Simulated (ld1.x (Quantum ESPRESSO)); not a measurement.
# A PAW potential for protactinium, from input to tests, part 2 of 2

Aim: build the potential from the settings below, then test how well it stands in for the atom: other configurations, scattering, ghost states and the plane-wave cutoff that it needs.

ld1.x (Quantum ESPRESSO) 7.5; PBEsol, scalar-relativistic. The steps go on from the part before.

### 3 Configuration tests

Contents of Pa.test.in:

```
 &input
   title='Pa', zed=91., rel=1, dft='PBESOL', iswitch=2,
   config='[Rn] 5f2 6d1 7s2 7p0'
 /
 &test
   file_pseudo='Pa.UPF', nconf=8,
   configts(1)='5d10 5f2 6s2 6p6 6d1 7s2 7p0',
   configts(2)='5d10 5f2 6s2 6p6 6d1 7s1 7p0',
   configts(3)='5d10 5f2 6s2 6p6 6d1 7s0 7p0',
   configts(4)='5d10 5f2 6s2 6p6 6d0 7s0 7p0',
   configts(5)='5d10 5f2 6s2 6p6 6d1 7s1 7p1',
   configts(6)='5d10 5f3 6s2 6p6 6d0 7s2 7p0',
   configts(7)='5d10 5f2 6s2 6p6 6d1 7s1.5 7p0',
   configts(8)='5d10 5f3 6s2 6p6 6d1 7s0 7p0'
 /
```

Started as:

```sh
$ ld1.x < Pa.test.in > Pa.test.out
```

Pa.test.out, the pseudopotential blocks, each with the warnings that came before it:

```text
     ---------------------- Testing the pseudopotential ----------------------

     Pa
     scalar relativistic calculation

     atomic number is 91.00   valence charge is 23.00
     dft =SLA  PW   PSX  PSC   lsd =0 sic =0 latt =0  beta=0.20 tr2=1.0E-14
     mesh =1291 r(mesh) = 100.90107 xmin = -7.00 dx = 0.01250

     n l     nl             e AE (Ry)        e PS (Ry)    De AE-PS (Ry)
     3 2     5D   1(10.00)       -6.84047       -6.84047        0.00000
     4 3     5F   1( 2.00)       -0.17435       -0.17438        0.00003
     1 0     6S   1( 2.00)       -3.36116       -3.36116       -0.00000
     2 1     6P   1( 6.00)       -1.64752       -1.64753        0.00001
     4 2     6D   1( 1.00)       -0.17537       -0.17526       -0.00011
     2 0     7S   1( 2.00)       -0.30823       -0.30824        0.00002
     3 1     7P   1( 0.00)       -0.08391       -0.08392        0.00001

     eps = 9.6E-15  iter = 10

     Etot =  -54398.430886 Ry,  -27199.215443 Ha, -740128.357012 eV
     Etotps = -1259.806494 Ry,    -629.903247 Ha,  -17140.540556 eV

     Ekin =     690.228986 Ry,     345.114493 Ha,    9391.043769 eV
     Encl =   -1354.813228 Ry,    -677.406614 Ha,  -18433.173016 eV
     Ehrt =     316.826351 Ry,     158.413176 Ha,    4310.642108 eV
     Ecxc =    -912.048604 Ry,    -456.024302 Ha,  -12409.053416 eV
     (Ecc =     -97.285747 Ry,     -48.642874 Ha,   -1323.640024 eV)

     ---------------------- End of pseudopotential test ----------------------

     ---------------------- Testing the pseudopotential ----------------------

     Pa
     scalar relativistic calculation

     atomic number is 91.00   valence charge is 23.00
     dft =SLA  PW   PSX  PSC   lsd =0 sic =0 latt =0  beta=0.20 tr2=1.0E-14
     mesh =1291 r(mesh) = 100.90107 xmin = -7.00 dx = 0.01250

     n l     nl             e AE (Ry)        e PS (Ry)    De AE-PS (Ry)
     3 2     5D   1(10.00)       -7.27822       -7.27667       -0.00155
     4 3     5F   1( 2.00)       -0.60999       -0.60799       -0.00200
     1 0     6S   1( 2.00)       -3.80079       -3.79985       -0.00093
     2 1     6P   1( 6.00)       -2.08670       -2.08568       -0.00102
     4 2     6D   1( 1.00)       -0.57653       -0.57944        0.00291
     2 0     7S   1( 1.00)       -0.67310       -0.67259       -0.00051
     3 1     7P   1( 0.00)       -0.38654       -0.38619       -0.00035

     eps = 3.1E-15  iter = 18

     Etot =  -54397.943764 Ry,  -27198.971882 Ha, -740121.729375 eV
     Etotps = -1259.319373 Ry,    -629.659686 Ha,  -17133.912929 eV
     dEtot_ae =       0.487122 Ry
     dEtot_ps =       0.487122 Ry,   Delta E=       0.000001 Ry

     Ekin =     689.297847 Ry,     344.648924 Ha,    9378.374979 eV
     Encl =   -1343.939454 Ry,    -671.969727 Ha,  -18285.227784 eV
     Ehrt =     307.053648 Ry,     153.526824 Ha,    4177.677710 eV
     Ecxc =    -911.731414 Ry,    -455.865707 Ha,  -12404.737834 eV
     (Ecc =     -97.285747 Ry,     -48.642874 Ha,   -1323.640024 eV)

     ---------------------- End of pseudopotential test ----------------------

     ---------------------- Testing the pseudopotential ----------------------

     Pa
     scalar relativistic calculation

     atomic number is 91.00   valence charge is 23.00
     dft =SLA  PW   PSX  PSC   lsd =0 sic =0 latt =0  beta=0.20 tr2=1.0E-14
     mesh =1291 r(mesh) = 100.90107 xmin = -7.00 dx = 0.01250

     n l     nl             e AE (Ry)        e PS (Ry)    De AE-PS (Ry)
     3 2     5D   1(10.00)       -7.78395       -7.78163       -0.00232
     4 3     5F   1( 2.00)       -1.10992       -1.10698       -0.00294
     1 0     6S   1( 2.00)       -4.30710       -4.30599       -0.00110
     2 1     6P   1( 6.00)       -2.58885       -2.58744       -0.00140
     4 2     6D   1( 1.00)       -1.02719       -1.03251        0.00533  !
     2 0     7S   1( 0.00)       -1.06861       -1.06814       -0.00046
     3 1     7P   1( 0.00)       -0.72292       -0.72275       -0.00017

     eps = 2.6E-15  iter = 19

     Etot =  -54397.075602 Ry,  -27198.537801 Ha, -740109.917429 eV
     Etotps = -1258.451378 Ry,    -629.225689 Ha,  -17122.103259 eV
     dEtot_ae =       1.355284 Ry
     dEtot_ps =       1.355116 Ry,   Delta E=       0.000168 Ry

     Ekin =     687.980468 Ry,     343.990234 Ha,    9360.451117 eV
     Encl =   -1331.261958 Ry,    -665.630979 Ha,  -18112.741673 eV
     Ehrt =     296.236769 Ry,     148.118385 Ha,    4030.506575 eV
     Ecxc =    -911.406656 Ry,    -455.703328 Ha,  -12400.319278 eV
     (Ecc =     -97.285747 Ry,     -48.642874 Ha,   -1323.640024 eV)

     ---------------------- End of pseudopotential test ----------------------

     Warning: n=2, l=0 expected 1 nodes, found 2
     ---------------------- Testing the pseudopotential ----------------------

     Pa
     scalar relativistic calculation

     atomic number is 91.00   valence charge is 23.00
     dft =SLA  PW   PSX  PSC   lsd =0 sic =0 latt =0  beta=0.20 tr2=1.0E-14
     mesh =1291 r(mesh) = 100.90107 xmin = -7.00 dx = 0.01250

     n l     nl             e AE (Ry)        e PS (Ry)    De AE-PS (Ry)
     3 2     5D   1(10.00)       -8.47878       -8.47174       -0.00703  !
     4 3     5F   1( 2.00)       -1.78626       -1.78506       -0.00120
     1 0     6S   1( 2.00)       -4.99590       -4.99191       -0.00399
     2 1     6P   1( 6.00)       -3.25599       -3.25175       -0.00424
     4 2     6D   1( 0.00)       -1.60753       -1.58096       -0.02657  !
     2 0     7S   1( 0.00)       -1.56387       -2.00464        0.44077  !
     3 1     7P   1( 0.00)       -1.14330       -1.14433        0.00103

     eps = 8.0E-15  iter = 15

     Etot =  -54395.763441 Ry,  -27197.881721 Ha, -740092.064574 eV
     Etotps = -1257.146307 Ry,    -628.573154 Ha,  -17104.346870 eV
     dEtot_ae =       2.667445 Ry
     dEtot_ps =       2.660187 Ry,   Delta E=       0.007258 Ry

     Ekin =     689.208641 Ry,     344.604321 Ha,    9377.161273 eV
     Encl =   -1317.477334 Ry,    -658.738667 Ha,  -17925.192300 eV
     Ehrt =     282.149872 Ry,     141.074936 Ha,    3838.844568 eV
     Ecxc =    -911.027487 Ry,    -455.513743 Ha,  -12395.160411 eV
     (Ecc =     -97.285747 Ry,     -48.642874 Ha,   -1323.640024 eV)

     ---------------------- End of pseudopotential test ----------------------

     ---------------------- Testing the pseudopotential ----------------------

     Pa
     scalar relativistic calculation

     atomic number is 91.00   valence charge is 23.00
     dft =SLA  PW   PSX  PSC   lsd =0 sic =0 latt =0  beta=0.20 tr2=1.0E-14
     mesh =1291 r(mesh) = 100.90107 xmin = -7.00 dx = 0.01250

     n l     nl             e AE (Ry)        e PS (Ry)    De AE-PS (Ry)
     3 2     5D   1(10.00)       -6.93911       -6.93846       -0.00065
     4 3     5F   1( 2.00)       -0.27135       -0.27046       -0.00089
     1 0     6S   1( 2.00)       -3.46165       -3.46117       -0.00048
     2 1     6P   1( 6.00)       -1.74672       -1.74622       -0.00050
     4 2     6D   1( 1.00)       -0.25107       -0.25209        0.00102
     2 0     7S   1( 1.00)       -0.36825       -0.36803       -0.00022
     3 1     7P   1( 1.00)       -0.13201       -0.13190       -0.00011

     eps = 2.4E-15  iter = 17

     Etot =  -54398.200660 Ry,  -27199.100330 Ha, -740125.224625 eV
     Etotps = -1259.576208 Ry,    -629.788104 Ha,  -17137.407349 eV
     dEtot_ae =       0.230226 Ry
     dEtot_ps =       0.230286 Ry,   Delta E=      -0.000060 Ry

     Ekin =     689.742972 Ry,     344.871486 Ha,    9384.431205 eV
     Encl =   -1352.021466 Ry,    -676.010733 Ha,  -18395.189168 eV
     Ehrt =     314.641624 Ry,     157.320812 Ha,    4280.917382 eV
     Ecxc =    -911.939337 Ry,    -455.969669 Ha,  -12407.566768 eV
     (Ecc =     -97.285747 Ry,     -48.642874 Ha,   -1323.640024 eV)

     ---------------------- End of pseudopotential test ----------------------
```

3 tests gave no usable energy difference (5d10 5f3 6s2 6p6 6d0 7s2 7p0; 5d10 5f2 6s2 6p6 6d1 7s1.5 7p0; 5d10 5f3 6s2 6p6 6d1 7s0 7p0); the test run stopped with "negative rho".

The tests as a table, with energies relative to 5d10 5f2 6s2 6p6 6d1 7s2 7p0. A star marks tests that logged a warning.

```tsv
valence configuration	charge	ΔE all-electron (eV)	error AE − PS (meV)
5d10 5f2 6s2 6p6 6d1 7s1 7p0	+1	6.628	0.0
5d10 5f2 6s2 6p6 6d1 7s0 7p0	+2	18.440	+2.3
5d10 5f2 6s2 6p6 6d0 7s0 7p0 *	+3	36.292	+99
5d10 5f2 6s2 6p6 6d1 7s1 7p1	0	3.132	-0.8
```

### 4 Does it scatter like the atom?

Taken from the files of the generation run. The phase is arctan(r·u′/u) with u = r·R, unwrapped, with energies in Ry. A pole is an energy at which the radial function vanishes at the test radius. The pseudo phase is shifted by a multiple of π to meet the all-electron one at the reference energy. Levels narrower than the energy grid can be missing from the poles. Left out: p, where the overlap operator is not positive , so their phases aren't trusted. The last column is the largest difference on the grid between −1 and +1 Ry.

| channel | radius (bohr) | reference (Ry) | poles AE | poles PS | window around the reference with phases within 0.05 rad (Ry) | largest difference near zero (rad) |
| --- | --- | --- | --- | --- | --- | --- |
| s | 3.10 | -0.31 | -3.30, 2.37 | -3.30, 0.43, 2.36 | below 0.4 | 3.137 |
| d | 3.10 | -0.18 | -6.86, 0.83 | -6.86, 0.84 | below 3.2 | 0.001 |
| f | 3.10 | -0.17 | -0.04, 3.81 | -0.04, 3.81 | the whole range | 0.000 |

Phases (rad) along the scan:

```csv
E (Ry),s AE,s PS,f AE,f PS
-9.00,1.456,1.456,1.466,1.466
-8.52,1.453,1.453,1.463,1.463
-8.04,1.449,1.449,1.460,1.460
-7.56,1.444,1.444,1.456,1.456
-7.08,1.439,1.439,1.453,1.453
-6.60,1.433,1.433,1.449,1.449
-6.12,1.426,1.426,1.444,1.444
-5.64,1.418,1.418,1.440,1.440
-5.16,1.408,1.408,1.434,1.434
-4.68,1.394,1.394,1.427,1.427
-4.20,1.373,1.373,1.420,1.420
-3.72,1.318,1.318,1.411,1.411
-3.24,-1.646,-1.646,1.401,1.401
-2.76,-1.758,-1.758,1.388,1.388
-2.28,-1.801,-1.801,1.372,1.372
-1.80,-1.849,-1.849,1.350,1.350
-1.32,-1.922,-1.922,1.316,1.316
-0.84,-2.060,-2.060,1.250,1.250
-0.36,-2.425,-2.425,0.873,0.873
0.12,-3.525,-3.530,-1.720,-1.720
0.60,-4.279,-7.407,-1.902,-1.902
1.08,-4.512,-7.651,-2.137,-2.137
1.56,-4.617,-7.758,-2.882,-2.881
2.04,-4.680,-7.822,-4.084,-4.084
2.52,-4.726,-7.869,-4.458,-4.458
3.00,-4.764,-7.909,-4.597,-4.597
3.48,-4.803,-7.950,-4.674,-4.674
3.96,-4.847,-8.001,-4.728,-4.728
4.44,-4.907,-8.078,-4.776,-4.776
4.92,-5.010,-8.236,-4.828,-4.828
```

### 5 Cutoff and ghost test in a Bessel basis

A separate test, outside the generator: the pseudo-atom's Hamiltonian at the reference potential is diagonalised in spherical Bessel functions j_l(qr) that vanish at 20 bohr, with q² up to the cutoff.

No cutoffs are read. The overlap operator is not positive in p (lowest eigenvalue -0.067), so the test is not defined there. The ghost test is not conclusive.

### 6 What came out

The summary covers parts 1 to 2.

```
                                                quantity                                                                                      value
                                                 cutoffs                                                                             not determined
                                            bound ghosts                                                                             not determined
                            largest test error (AE − PS)  +99 meV, for 5d10 5f2 6s2 6p6 6d0 7s0 7p0 (this test logged a warning) (3 tests unsolved)
largest phase difference near zero energy, channels read                                                                                  3.137 rad
         lowest eigenvalue of the overlap (Bessel basis)                                                                                 -0.067 (p)
               density cutoff estimated by the generator                                                                                     411 Ry
```

In words: The overlap operator is not positive definite in p, so a plane-wave run would break down once the basis is large enough. The worst unpolarised test, 5d10 5f2 6s2 6p6 6d0 7s0 7p0, is off by 99 meV on 36.3 eV; by total energies transferability rates as fair where solved. The test run broke off, so later configurations gave nothing; the verdict rests on few tests. No cutoffs are read. Ghosts could not be judged. Near zero energy the largest phase difference among the channels read is 3.14 rad, in the s channel. A step near π is an extra or missing state, not a misfit of shape. The pseudo curves have a pole with no partner nearby in the atom's: s at 0.43 Ry. At positive energy that is a spurious or a displaced resonance. These are tests on the free atom; a crystal test is still owed.

Time and hardware: the calculation behind this took 2.8 s (wall time) on one thread of Arm Neoverse V1. The machine was shared, so the time is rough.
